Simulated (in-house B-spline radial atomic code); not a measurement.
**Rg⁴⁷⁺: excited configurations**

Aim: the energies of several excited configurations of Rg⁴⁷⁺ above a reference configuration, each from its own self-consistent run.

Method: Dirac-Hartree-Fock, average of configuration, Fermi nucleus, basis-set limit. Code: in-house B-spline radial atomic code version 1.

### Step 1. The atom as given

```
element       : roentgenium (Z = 111)
charge        : +47
electrons     : 64
configuration : [Kr] 4d10 4f14 5s2 5p2
Hamiltonian   : Dirac-Coulomb
nucleus       : Fermi, rms radius 6.052 fm
```

Outer shells as boxes (Hund's rule):

[Kr] 4d10 4f14 5s2 5p2
```
[Kr] core
4d [↑↓][↑↓][↑↓][↑↓][↑↓]
4f [↑↓][↑↓][↑↓][↑↓][↑↓][↑↓][↑↓]
5s [↑↓]
5p [↑ ][↑ ][  ]
```

The boxes only draw the lowest term's filling; these runs average over all states of the configuration.

The configuration is taken from the isoelectronic series, and need not be the lowest at this charge.

Settings, as recorded:

```ini
Z = 111
electrons = 64.0
configuration = [Kr] 4d10 4f14 5s2 5p2
hamiltonian = dirac
method = hf
spin_polarised = False
nucleus = fermi
rms_radius = 6.0522139476378785
mass_number = 282
atomic_mass = 282.169343
speed_of_light = 137.035999084
```

The reference is known from an earlier run: -44929.061323 hartree in all. Up to eight levels, counted from the top:

```
orbital  occupation  energy (eV)  <r> (bohr)
  4p3/2           4     -3718.24      0.2659
  4d3/2           4     -3340.40      0.2563
  4d5/2           6     -3216.86      0.2668
  4f5/2           6     -2729.90      0.2442
  4f7/2           8     -2693.32      0.2491
  5s1/2           2     -2331.89      0.4305
  5p1/2    0.666667     -2222.05      0.4329
  5p3/2     1.33333     -1963.33      0.4901
```

### Step 2. Run with [Kr] 4d10 4f14 5s2 5p1 8p1

Settings: those of step 1 with these lines changed.

```diff
@@ -2,3 +2,3 @@
 electrons = 64.0
-configuration = [Kr] 4d10 4f14 5s2 5p2
+configuration = [Kr] 4d10 4f14 5s2 5p1 8p1
 hamiltonian = dirac
```

From the run's result record (rounded, not every field):

```text
{
  "status": "converged",
  "scf [iteration, energy, orbital gradient]": [
    [1, -44604.6367649, 10.4],
    [2, -44853.6242872, 2.79],
    [3, -44874.408032, 1.01],
    [4, -44877.1179858, 0.359],
    [5, -44877.465121, 0.102],
    [6, -44877.5020668, 0.0131],
    [7, -44877.5021058, 0.00124],
    [8, -44877.5021065, 0.00239],
    [9, -44877.5021067, 0.0011],
    [10, -44877.5021067, 2.86e-05],
    [11, -44877.5021067, 1.27e-05],
    [12, -44877.5021067, 7.37e-07]
  ],
  "energy [hartree]": {"total": -44877.5021067, "kinetic": 63775.9593479, "nuclear": -119348.822991, "coulomb": 11281.3230055, "exact_exchange": -585.961469117},
  "breit [hartree]": {"gaunt": 84.33269, "retardation": -8.487779, "frequency_dependence": -2.430955},
  "qed [hartree]": {"uehling": -28.95562, "wichmann_kroll": 1.820003},
  "recoil [hartree]": 0.04339017,
  "orbitals [hartree, bohr; first row names the columns]": [
    ["name", "occ", "eps", "<r>"],
    ["1s1/2", 2.0, -6970.8729, 0.0099939],
    ["2s1/2", 2.0, -1473.5594, 0.040966],
    ["2p1/2", 2.0, -1434.6846, 0.031914],
    ["2p3/2", 4.0, -1055.6401, 0.045073],
    ["3s1/2", 2.0, -446.70207, 0.10823],
    ["3p1/2", 2.0, -428.21748, 0.10021],
    ["3p3/2", 4.0, -335.67201, 0.12339],
    ["3d3/2", 4.0, -307.42465, 0.10531],
    ["3d5/2", 6.0, -291.46315, 0.11165],
    ["4s1/2", 2.0, -174.21372, 0.2305],
    ["4p1/2", 2.0, -165.18366, 0.2262],
    ["4p3/2", 4.0, -137.95518, 0.26562],
    ["4d3/2", 4.0, -124.09544, 0.25596],
    ["4d5/2", 6.0, -119.54529, 0.26647],
    ["4f5/2", 6.0, -101.67865, 0.24381],
    ["4f7/2", 8.0, -100.33044, 0.24865],
    ["5s1/2", 2.0, -86.640698, 0.42905],
    ["5p1/2", 0.33333, -82.454202, 0.43204],
    ["5p3/2", 0.66667, -72.843399, 0.48924],
    ["8p1/2", 0.33333, -25.069036, 1.4363],
    ["8p3/2", 0.66667, -23.508922, 1.5352]
  ],
  "sum_r [bohr^k]": {"-1": 1076.025, "1": 13.22883, "2": 5.778164},
  "energy_minus_base [hartree]": 51.5592165
}
```

Wall time 1.3 s (1 thread, shared host).

energy_minus_base is the energy less that of the reference run.

Radial density 4πr²n(r) and radial functions P(r) = rR(r):

```
r (bohr)      4πr²n    5p3/2    8p3/2
 0.00130      89.52   0.0131   0.0043
 0.00201      129.0   0.0279   0.0092
 0.00311      170.1   0.0581   0.0191
 0.00483      197.2   0.1175   0.0386
 0.00748      193.4   0.2231   0.0733
  0.0116      169.5   0.3862   0.1265
  0.0180      177.8   0.5673   0.1850
  0.0279      220.2   0.6020   0.1934
  0.0432      199.8   0.2134   0.0607
  0.0670      194.3  -0.5733  -0.1954
   0.104      214.5  -0.7216  -0.2074
   0.161      148.6   0.5977   0.2460
   0.250      155.3   0.9135   0.1230
   0.387      49.47  -1.2583  -0.4412
   0.600      5.772  -1.4189   0.6976
   0.930     0.5172  -0.2774  -0.5804
    1.44     0.6226   0.0476   0.6609
    2.24     0.1987   0.0378   0.4902
    3.47  1.920e-05   0.0004   0.0051
    5.37  8.429e-10   0.0000   0.0000
```

Clear maxima of the radial density (full grid of the record): 0.0060, 0.035, 0.083, 0.20, 1.8 bohr.

### Step 3. Configuration [Kr] 4d10 4f13 5s2 5p2 9p1

Settings: those of step 2 with these lines changed.

```diff
@@ -2,3 +2,3 @@
 electrons = 64.0
-configuration = [Kr] 4d10 4f14 5s2 5p1 8p1
+configuration = [Kr] 4d10 4f13 5s2 5p2 9p1
 hamiltonian = dirac
```

Result record:

```text
{
  "status": "converged",
  "scf [iteration, energy, orbital gradient]": [
    [1, -44578.5152869, 10.7],
    [2, -44825.9021031, 2.79],
    [3, -44844.926235, 1.03],
    [4, -44847.483094, 0.376],
    [5, -44847.827061, 0.102],
    [6, -44847.8600344, 0.00225],
    [7, -44847.8600442, 5.89e-05],
    [8, -44847.8600442, 3.43e-06],
    [9, -44847.8600442, 6.18e-08]
  ],
  "energy [hartree]": {"total": -44847.8600442, "kinetic": 63765.6026929, "nuclear": -119228.068292, "coulomb": 11195.5447086, "exact_exchange": -580.939154019},
  "breit [hartree]": {"gaunt": 84.40159, "retardation": -8.499199, "frequency_dependence": -2.438568},
  "qed [hartree]": {"uehling": -28.96323, "wichmann_kroll": 1.820566},
  "recoil [hartree]": 0.04339306,
  "orbitals [hartree, bohr; first row names the columns]": [
    ["name", "occ", "eps", "<r>"],
    ["1s1/2", 2.0, -6972.0651, 0.0099941],
    ["2s1/2", 2.0, -1474.9941, 0.040969],
    ["2p1/2", 2.0, -1436.0717, 0.031916],
    ["2p3/2", 4.0, -1057.1057, 0.045077],
    ["3s1/2", 2.0, -448.31029, 0.10822],
    ["3p1/2", 2.0, -429.81992, 0.1002],
    ["3p3/2", 4.0, -337.25652, 0.12335],
    ["3d3/2", 4.0, -308.99732, 0.10528],
    ["3d5/2", 6.0, -293.03755, 0.11161],
    ["4s1/2", 2.0, -175.47309, 0.23004],
    ["4p1/2", 2.0, -166.4518, 0.22569],
    ["4p3/2", 4.0, -139.06163, 0.26488],
    ["4d3/2", 4.0, -125.19378, 0.25512],
    ["4d5/2", 6.0, -120.60483, 0.26551],
    ["4f5/2", 5.5714, -102.91865, 0.24252],
    ["4f7/2", 7.4286, -101.55405, 0.24728],
    ["5s1/2", 2.0, -87.404038, 0.42757],
    ["5p1/2", 0.66667, -83.359244, 0.42965],
    ["5p3/2", 1.3333, -73.66112, 0.48599],
    ["9p1/2", 0.33333, -18.874609, 1.8921],
    ["9p3/2", 0.66667, -17.813761, 2.0057]
  ],
  "sum_r [bohr^k]": {"-1": 1074.937, "1": 13.87709, "2": 7.726124},
  "energy_minus_base [hartree]": 81.201279
}
```

Run time: 1.1 s. Hardware: 1 thread, shared host.

### Step 4. Run with [Kr] 4d9 4f14 5s2 5p2 8f1

Settings: those of step 3 with these lines changed.

```diff
@@ -2,3 +2,3 @@
 electrons = 64.0
-configuration = [Kr] 4d10 4f13 5s2 5p2 9p1
+configuration = [Kr] 4d9 4f14 5s2 5p2 8f1
 hamiltonian = dirac
```

Result record:

```text
{
  "status": "converged",
  "scf [iteration, energy, orbital gradient]": [
    [1, -44554.4140178, 10.6],
    [2, -44804.9190212, 2.94],
    [3, -44826.2443098, 1.07],
    [4, -44829.0425862, 0.384],
    [5, -44829.4004321, 0.108],
    [6, -44829.4386751, 0.00313],
    [7, -44829.4386956, 6.16e-05],
    [8, -44829.4386956, 3.78e-06],
    [9, -44829.4386956, 5.57e-08]
  ],
  "energy [hartree]": {"total": -44829.4386956, "kinetic": 63739.8034475, "nuclear": -119195.036605, "coulomb": 11205.7845103, "exact_exchange": -579.990048888},
  "breit [hartree]": {"gaunt": 84.28047, "retardation": -8.480532, "frequency_dependence": -2.436151},
  "qed [hartree]": {"uehling": -28.96385, "wichmann_kroll": 1.820592},
  "recoil [hartree]": 0.04338219,
  "orbitals [hartree, bohr; first row names the columns]": [
    ["name", "occ", "eps", "<r>"],
    ["1s1/2", 2.0, -6972.3626, 0.0099941],
    ["2s1/2", 2.0, -1475.1361, 0.040965],
    ["2p1/2", 2.0, -1436.2626, 0.031913],
    ["2p3/2", 4.0, -1057.2077, 0.045069],
    ["3s1/2", 2.0, -448.0674, 0.1082],
    ["3p1/2", 2.0, -429.60962, 0.10018],
    ["3p3/2", 4.0, -336.99806, 0.12333],
    ["3d3/2", 4.0, -308.78242, 0.10536],
    ["3d5/2", 6.0, -292.80234, 0.11171],
    ["4s1/2", 2.0, -175.16771, 0.2301],
    ["4p1/2", 2.0, -166.11737, 0.22575],
    ["4p3/2", 4.0, -138.76235, 0.26503],
    ["4d3/2", 3.6, -125.02726, 0.25513],
    ["4d5/2", 5.4, -120.44871, 0.26551],
    ["4f5/2", 6.0, -102.60472, 0.24277],
    ["4f7/2", 8.0, -101.24513, 0.24754],
    ["5s1/2", 2.0, -87.255062, 0.42778],
    ["5p1/2", 0.66667, -83.211077, 0.42991],
    ["5p3/2", 1.3333, -73.523745, 0.48625],
    ["8f5/2", 0.42857, -20.309022, 1.6506],
    ["8f7/2", 0.57143, -20.214602, 1.659]
  ],
  "sum_r [bohr^k]": {"-1": 1074.639, "1": 13.55466, "2": 6.489124},
  "energy_minus_base [hartree]": 99.6226275
}
```

It took 1.2 s on 1 thread, shared host.

### Step 5. [Kr] 4d9 4f14 5s2 5p2 8d1

Settings: those of step 4 with these lines changed.

```diff
@@ -2,3 +2,3 @@
 electrons = 64.0
-configuration = [Kr] 4d9 4f14 5s2 5p2 8f1
+configuration = [Kr] 4d9 4f14 5s2 5p2 8d1
 hamiltonian = dirac
```

Result record:

```text
{
  "status": "converged",
  "scf [iteration, energy, orbital gradient]": [
    [1, -44555.7615463, 10.6],
    [2, -44807.366284, 2.93],
    [3, -44827.945679, 1.07],
    [4, -44830.6588575, 0.389],
    [5, -44831.0125536, 0.106],
    [6, -44831.0486479, 0.00299],
    [7, -44831.0486658, 6.4e-05],
    [8, -44831.0486658, 3.95e-06],
    [9, -44831.0486658, 5.55e-08]
  ],
  "energy [hartree]": {"total": -44831.0486658, "kinetic": 63741.8192731, "nuclear": -119199.778946, "coulomb": 11206.9038256, "exact_exchange": -579.99281825},
  "breit [hartree]": {"gaunt": 84.28753, "retardation": -8.481597, "frequency_dependence": -2.436262},
  "qed [hartree]": {"uehling": -28.96379, "wichmann_kroll": 1.820589},
  "recoil [hartree]": 0.04338425,
  "orbitals [hartree, bohr; first row names the columns]": [
    ["name", "occ", "eps", "<r>"],
    ["1s1/2", 2.0, -6972.3194, 0.0099941],
    ["2s1/2", 2.0, -1475.1022, 0.040965],
    ["2p1/2", 2.0, -1436.2256, 0.031913],
    ["2p3/2", 4.0, -1057.176, 0.04507],
    ["3s1/2", 2.0, -448.05288, 0.1082],
    ["3p1/2", 2.0, -429.59351, 0.10018],
    ["3p3/2", 4.0, -336.98418, 0.12333],
    ["3d3/2", 4.0, -308.76656, 0.10536],
    ["3d5/2", 6.0, -292.78751, 0.11171],
    ["4s1/2", 2.0, -175.15441, 0.2301],
    ["4p1/2", 2.0, -166.10426, 0.22575],
    ["4p3/2", 4.0, -138.74763, 0.26503],
    ["4d3/2", 3.6, -125.01356, 0.25512],
    ["4d5/2", 5.4, -120.43482, 0.2655],
    ["4f5/2", 6.0, -102.591, 0.24276],
    ["4f7/2", 8.0, -101.23131, 0.24753],
    ["5s1/2", 2.0, -87.239473, 0.42777],
    ["5p1/2", 0.66667, -83.195609, 0.42989],
    ["5p3/2", 1.3333, -73.507175, 0.48623],
    ["8d3/2", 0.4, -22.045895, 1.5776],
    ["8d5/2", 0.6, -21.744359, 1.6001]
  ],
  "sum_r [bohr^k]": {"-1": 1074.682, "1": 13.49013, "2": 6.235629},
  "energy_minus_base [hartree]": 98.0126573
}
```

Wall time 1.1 s (1 thread, shared host).

### Step 6. Run with [Kr] 4d10 4f13 5s2 5p2 7p1

Settings: those of step 5 with these lines changed.

```diff
@@ -2,3 +2,3 @@
 electrons = 64.0
-configuration = [Kr] 4d9 4f14 5s2 5p2 8d1
+configuration = [Kr] 4d10 4f13 5s2 5p2 7p1
 hamiltonian = dirac
```

Result record:

```text
{
  "status": "converged",
  "scf [iteration, energy, orbital gradient]": [
    [1, -44593.4440972, 10.7],
    [2, -44840.1184854, 2.84],
    [3, -44859.2666284, 1.04],
    [4, -44861.831547, 0.383],
    [5, -44862.1748269, 0.103],
    [6, -44862.2080526, 0.00216],
    [7, -44862.2080613, 5.93e-05],
    [8, -44862.2080613, 3.39e-06],
    [9, -44862.2080613, 5.42e-08]
  ],
  "energy [hartree]": {"total": -44862.2080613, "kinetic": 63782.3082676, "nuclear": -119288.20954, "coulomb": 11224.7864181, "exact_exchange": -581.093207246},
  "breit [hartree]": {"gaunt": 84.4224, "retardation": -8.502416, "frequency_dependence": -2.439562},
  "qed [hartree]": {"uehling": -28.96377, "wichmann_kroll": 1.820614},
  "recoil [hartree]": 0.04340494,
  "orbitals [hartree, bohr; first row names the columns]": [
    ["name", "occ", "eps", "<r>"],
    ["1s1/2", 2.0, -6971.5335, 0.0099941],
    ["2s1/2", 2.0, -1474.4901, 0.04097],
    ["2p1/2", 2.0, -1435.5629, 0.031917],
    ["2p3/2", 4.0, -1056.6054, 0.045078],
    ["3s1/2", 2.0, -447.8334, 0.10822],
    ["3p1/2", 2.0, -429.34151, 0.1002],
    ["3p3/2", 4.0, -336.7841, 0.12336],
    ["3d3/2", 4.0, -308.51893, 0.10529],
    ["3d5/2", 6.0, -292.56094, 0.11162],
    ["4s1/2", 2.0, -175.02432, 0.23006],
    ["4p1/2", 2.0, -166.00267, 0.22571],
    ["4p3/2", 4.0, -138.62029, 0.26491],
    ["4d3/2", 4.0, -124.74849, 0.25517],
    ["4d5/2", 6.0, -120.16161, 0.26557],
    ["4f5/2", 5.5714, -102.47053, 0.24258],
    ["4f7/2", 7.4286, -101.1068, 0.24735],
    ["5s1/2", 2.0, -86.998691, 0.42771],
    ["5p1/2", 0.66667, -82.95484, 0.42971],
    ["5p3/2", 1.3333, -73.268167, 0.4861],
    ["7p1/2", 0.33333, -34.223488, 1.0391],
    ["7p3/2", 0.66667, -31.66247, 1.1244]
  ],
  "sum_r [bohr^k]": {"-1": 1075.479, "1": 13.00744, "2": 4.751109},
  "energy_minus_base [hartree]": 66.8532619
}
```

It took 1.1 s on 1 thread, shared host.

### Step 7. All configurations in order

| net move | configuration | energy above the reference (eV) | largest <r> (bohr) |
| --- | --- | --- | --- |
| 5p → 8p | [Kr] 4d10 4f14 5s2 5p1 8p1 | 1403.00 | 1.54 |
| 4f → 7p | [Kr] 4d10 4f13 5s2 5p2 7p1 | 1819.17 | 1.12 |
| 4f → 9p | [Kr] 4d10 4f13 5s2 5p2 9p1 | 2209.60 | 2.01 |
| 4d → 8d | [Kr] 4d9 4f14 5s2 5p2 8d1 | 2667.06 | 1.60 |
| 4d → 8f | [Kr] 4d9 4f14 5s2 5p2 8f1 | 2710.87 | 1.66 |

Quantum defects of the promoted electron, δ = n − ζ/√(−2ε) with ζ = 48 and ε its orbital energy in hartree:

| promotion | δ |
| --- | --- |
| 5p → 8p | 1.076 |
| 4f → 7p | 1.048 |
| 4f → 9p | 1.037 |
| 4d → 8d | 0.741 |
| 4d → 8f | 0.458 |

What this shows: The lowest of them is 5p → 8p at 1403.00 eV and the highest 4d → 8f at 2710.87 eV. 3 of them lie above the ionisation threshold that Koopmans' theorem gives (1963.33 eV), where such states can decay by emitting an electron. The defect is largest for 8p (1.08) and least for 8f (0.46): low angular momentum penetrates the core, high angular momentum stays outside it. Two partly filled shells share a symmetry and can mix in the average, which may lower the energy, for: 5p → 8p; 4f → 7p; 4f → 9p; 4d → 8d. These are averages over configurations, without correlation, not spectroscopic levels.
